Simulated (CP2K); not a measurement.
# PM6 run of SiHO2F2 (SMILES [O][Si](O)(F)F)

What is the vertical doublet–quartet gap of SiHO2F2 at PM6? 

Program for the calculation: CP2K 2026.2.

5 further runs of the same task are left out: 1 that didn't finish, 4 set aside as unsound or not needed.

**1. The structure to begin with**

The species is SiHO2F2 (6 atoms), meant as a doublet with charge 0. As SMILES, `[O][Si](O)(F)F`. Geometry: relaxed at GFN2-xTB. This is one conformer, not always the lowest.

Bond lengths: O1–Si2 1.568 Å, Si2–O3 1.638 Å, Si2–F4 1.576 Å, Si2–F5 1.585 Å, O3–H6 0.958 Å. Angles: O1–Si2–O3 97.6°, O1–Si2–F4 120.3°, O1–Si2–F5 117.3°, O3–Si2–F4 106.1°, O3–Si2–F5 110.6°, F4–Si2–F5 104.2°, Si2–O3–H6 121.6°.

**2. Energy and gradient at PM6**

Contents of molecule.xyz:

```xyz
6

O      0.537580    -1.257400    -0.882380
Si    -0.242620     0.004800    -0.375910
O      0.225060    -0.067310     1.192020
F     -1.818470     0.012760    -0.363360
F      0.148820     1.403620    -1.010090
H      1.149620    -0.096470     1.439710
```

Contents of gas.inp:

```
&GLOBAL
  PROJECT_NAME gas
  RUN_TYPE ENERGY_FORCE
  PRINT_LEVEL MEDIUM
&END GLOBAL

&FORCE_EVAL
  METHOD QS
  &DFT
    CHARGE 0
    MULTIPLICITY 2
    UKS T
    ! Quickstep
    &QS
      METHOD PM6
      EPS_DEFAULT 1.0E-10
      &SE
        &COULOMB
          CUTOFF [angstrom] 50
          RC_RANGE [angstrom] 0
        &END COULOMB
        &EXCHANGE
          CUTOFF [angstrom] 50
          RC_RANGE [angstrom] 0
        &END EXCHANGE
      &END SE
    &END QS
    ! isolated system
    &POISSON
      PERIODIC NONE
      POISSON_SOLVER ANALYTIC
    &END POISSON
    &SCF
      SCF_GUESS ATOMIC
      EPS_SCF 1.0E-07
      MAX_SCF 30
      &OT ON
        MINIMIZER DIIS
        PRECONDITIONER FULL_ALL
      &END OT
      &OUTER_SCF
        EPS_SCF 1.0E-07
        MAX_SCF 8
      &END OUTER_SCF
    &END SCF
    ! extra output
    &PRINT
      &MOMENTS
        PERIODIC F
        REFERENCE COM
        MAX_MOMENT 1
      &END MOMENTS
      &MO_CUBES
        NLUMO 3
        NHOMO -1
        WRITE_CUBE F
      &END MO_CUBES
      &HIRSHFELD OFF
      &END HIRSHFELD
    &END PRINT
  &END DFT
  ! structure
  &SUBSYS
    ! box in angstrom
    &CELL
      ABC [angstrom] 11 10.7 10.4
      PERIODIC NONE
    &END CELL
    &TOPOLOGY
      COORD_FILE_NAME molecule.xyz
      COORD_FILE_FORMAT XYZ
      &CENTER_COORDINATES
      &END CENTER_COORDINATES
    &END TOPOLOGY
  &END SUBSYS
  &PRINT
    &FORCES ON
    &END FORCES
  &END PRINT
&END FORCE_EVAL
```

On the command line:

```sh
$ OMP_NUM_THREADS=1 cp2k.psmp gas.inp > gas.out
```

The program printed:

```text
CP2K| version string:                                       CP2K version 2026.2
[...]
 GLOBAL| Method name                                                        CP2K
[...]
 GLOBAL| Run type                                                   ENERGY_FORCE
[...]
                             - Atoms:                                          6
[...]
                             - Spherical basis functions:                     26
[...]
 Number of electrons:                                                         16
[...]
     1 OT DIIS     0.15E+00    0.0     0.17087241       -55.0987917759 -5.51E+01
[...]
     7 OT DIIS     0.15E+00    0.0     0.00000008       -59.3478774590 -1.87E-11
  *** SCF run converged in     7 steps ***
  Core-core repulsion energy [eV]:                           2070.55827310376299
  Core Hamiltonian energy [eV]:                             -2724.41454756385519
  Two-electron integral energy [eV]:                        -1922.16320029523013
  Electronic energy [eV]:                                   -3685.49614771147026
  Total energy [eV]:                                        -1614.93787460770727
  Atomic reference energy [eV]:                              1604.00816145407498
  Heat of formation [kcal/mol]:                              -252.04519293777162
[...]
 SE_DIPOLE| Moment [Debye]         -2.30591990       0.67013333      -0.70537121
 SE_DIPOLE| Derivative [a.u.]       0.00000000       0.00000000       0.00000000
 *** WARNING in qs_scf_post_se.F:140 :: Printing of MO cube files not ***
 *** implemented for Semi-Empirical method.                           ***
 ENERGY| Total FORCE_EVAL ( QS ) energy [hartree]            -59.347877458972931
 FORCES| Atomic forces [hartree/bohr]
 FORCES|   Atom     x               y               z               |f|
 FORCES|      1  2.00179943E-02 -3.68894340E-02 -1.80520774E-02   4.56883785E-02
 FORCES|      2 -3.62315576E-02  6.59880464E-02  3.03936912E-02   8.11845090E-02
 FORCES|      3  2.82395362E-03 -6.63309484E-03 -1.95240203E-02   2.08124969E-02
 FORCES|      4  1.04507545E-02 -7.40854450E-03 -3.39648668E-03   1.32529591E-02
 FORCES|      5  1.49758454E-03 -1.77190025E-02  7.77025556E-04   1.77991455E-02
 FORCES|      6  1.44127070E-03  2.66202940E-03  9.80186758E-03   1.02586680E-02
 FORCES| Sum    -6.80011603E-16 -1.38777878E-17  0.00000000E+00
 FORCES| Total atomic force                                       6.80153198E-16
[...]
```

It took 1.7 s on 1 thread of Arm Neoverse N1, shared host; peak memory 0.14 GiB.

**3. The quartet**

molecule.xyz is that of step 2.

Contents of qs.inp:

```
&GLOBAL
  PROJECT qs
  RUN_TYPE ENERGY_FORCE
  PRINT_LEVEL MEDIUM
&END GLOBAL
&FORCE_EVAL
  METHOD Quickstep
  &DFT
    MULTIPLICITY 4
    UKS T
    &QS
      METHOD PM6
      EPS_DEFAULT 1.0E-10
      &SE
        &COULOMB
          CUTOFF [angstrom] 50
          RC_RANGE [angstrom] 0
        &END COULOMB
        &EXCHANGE
          CUTOFF [angstrom] 50
          RC_RANGE [angstrom] 0
        &END EXCHANGE
      &END SE
    &END QS
    &POISSON
      PERIODIC NONE
      POISSON_SOLVER ANALYTIC
    &END POISSON
    &SCF
      SCF_GUESS ATOMIC
      EPS_SCF 1.0E-07
      MAX_SCF 100
      ADDED_MOS 4
      &DIAGONALIZATION
        ALGORITHM STANDARD
      &END DIAGONALIZATION
      &MIXING
        METHOD DIRECT_P_MIXING
        ALPHA 0.4
      &END MIXING
    &END SCF
    ! extra output
    &PRINT
      &MOMENTS
        PERIODIC F
        REFERENCE COM
        MAX_MOMENT 1
      &END MOMENTS
      &MO ON
        ENERGIES T
        OCCUPATION_NUMBERS T
        NDIGITS 6
        &EACH
          QS_SCF 0
        &END EACH
        ADD_LAST NUMERIC
      &END MO
      &HIRSHFELD OFF
      &END HIRSHFELD
    &END PRINT
  &END DFT
  &SUBSYS
    &CELL
      ABC 11 10.7 10.4
      PERIODIC NONE
    &END CELL
    &TOPOLOGY
      COORD_FILE_NAME molecule.xyz
      COORD_FILE_FORMAT XYZ
      &CENTER_COORDINATES
      &END CENTER_COORDINATES
    &END TOPOLOGY
  &END SUBSYS
  ! extra output
  &PRINT
    &FORCES ON
    &END FORCES
  &END PRINT
&END FORCE_EVAL
```

On the command line:

```sh
$ OMP_NUM_THREADS=1 cp2k.psmp qs.inp > qs.out
```

The program printed:

```text
CP2K| version string:                                       CP2K version 2026.2
[...]
 GLOBAL| Method name                                                        CP2K
[...]
 GLOBAL| Run type                                                   ENERGY_FORCE
[...]
                             - Atoms:                                          6
[...]
                             - Spherical basis functions:                     26
[...]
 Number of electrons:                                                         17
[...]
     1 P_Mix/Diag. 0.40E+00    0.0     0.48065675       -54.3467724939 -5.43E+01
[...]
    76 DIIS/Diag.  0.77E-07    0.0     0.00000010       -59.1417468503 -4.26E-14
  *** SCF run converged in    76 steps ***
  Core-core repulsion energy [eV]:                           2070.55827310376299
  Core Hamiltonian energy [eV]:                             -2698.40473535638876
  Two-electron integral energy [eV]:                        -1962.96462647726412
  Electronic energy [eV]:                                   -3679.88704859502059
  Total energy [eV]:                                        -1609.32877549125828
  Atomic reference energy [eV]:                              1604.00816145407498
  Heat of formation [kcal/mol]:                              -122.69628422074337
[...]
 SE_DIPOLE| Moment [Debye]         -4.09494922       3.43399152      -0.39454539
 SE_DIPOLE| Derivative [a.u.]       0.00000000       0.00000000       0.00000000
 ENERGY| Total FORCE_EVAL ( QS ) energy [hartree]            -59.141746850317112
 FORCES| Atomic forces [hartree/bohr]
 FORCES|   Atom     x               y               z               |f|
 FORCES|      1  9.84751778E-02 -1.51944345E-01 -3.89368498E-02   1.85204004E-01
 FORCES|      2 -1.41046438E-01  1.79128753E-01  1.89966450E-02   2.28783916E-01
 FORCES|      3  2.69977871E-02 -2.26399059E-02 -3.11224303E-03   3.53713429E-02
 FORCES|      4  6.89175574E-03 -2.22624643E-03 -1.52535577E-03   7.40129587E-03
 FORCES|      5  2.63255088E-03 -5.73256895E-03  2.92963689E-03   6.95524573E-03
 FORCES|      6  6.04916676E-03  3.41431348E-03  2.16481667E-02   2.27352827E-02
 FORCES| Sum    -3.05311332E-16  6.93889390E-17  2.22044605E-16
 FORCES| Total atomic force                                       3.83840645E-16
[...]
```

It took 0.62 s on 1 thread of Arm Neoverse N1, shared host; peak memory 0.14 GiB.

**4. Summary of results**

At PM6:

| quantity | value |
| --- | --- |
| doublet: total energy | -59.34788 Eh |
| doublet: dipole moment | 2.50 D |
| doublet: heat of formation at this unrelaxed shape | -252.0 kcal/mol |
| doublet: largest force on an atom | 4.175 eV/Å |
| quartet: total energy | -59.14175 Eh |
| quartet: dipole moment | 5.36 D |
| quartet: HOMO energy (highest over α and β) | -6.29 eV |
| quartet: LUMO energy (lowest over α and β) | -5.23 eV |
| quartet: heat of formation at this unrelaxed shape | -122.7 kcal/mol |
| quartet: largest force on an atom | 11.765 eV/Å |
| vertical energy of the quartet above the doublet | 5.609 eV |

**Reading.** At this shape the quartet lies 5.61 eV (129 kcal/mol) above the doublet. The largest force (doublet) is 4.17 eV/Å: the shape isn't a stationary point for this species at this level.
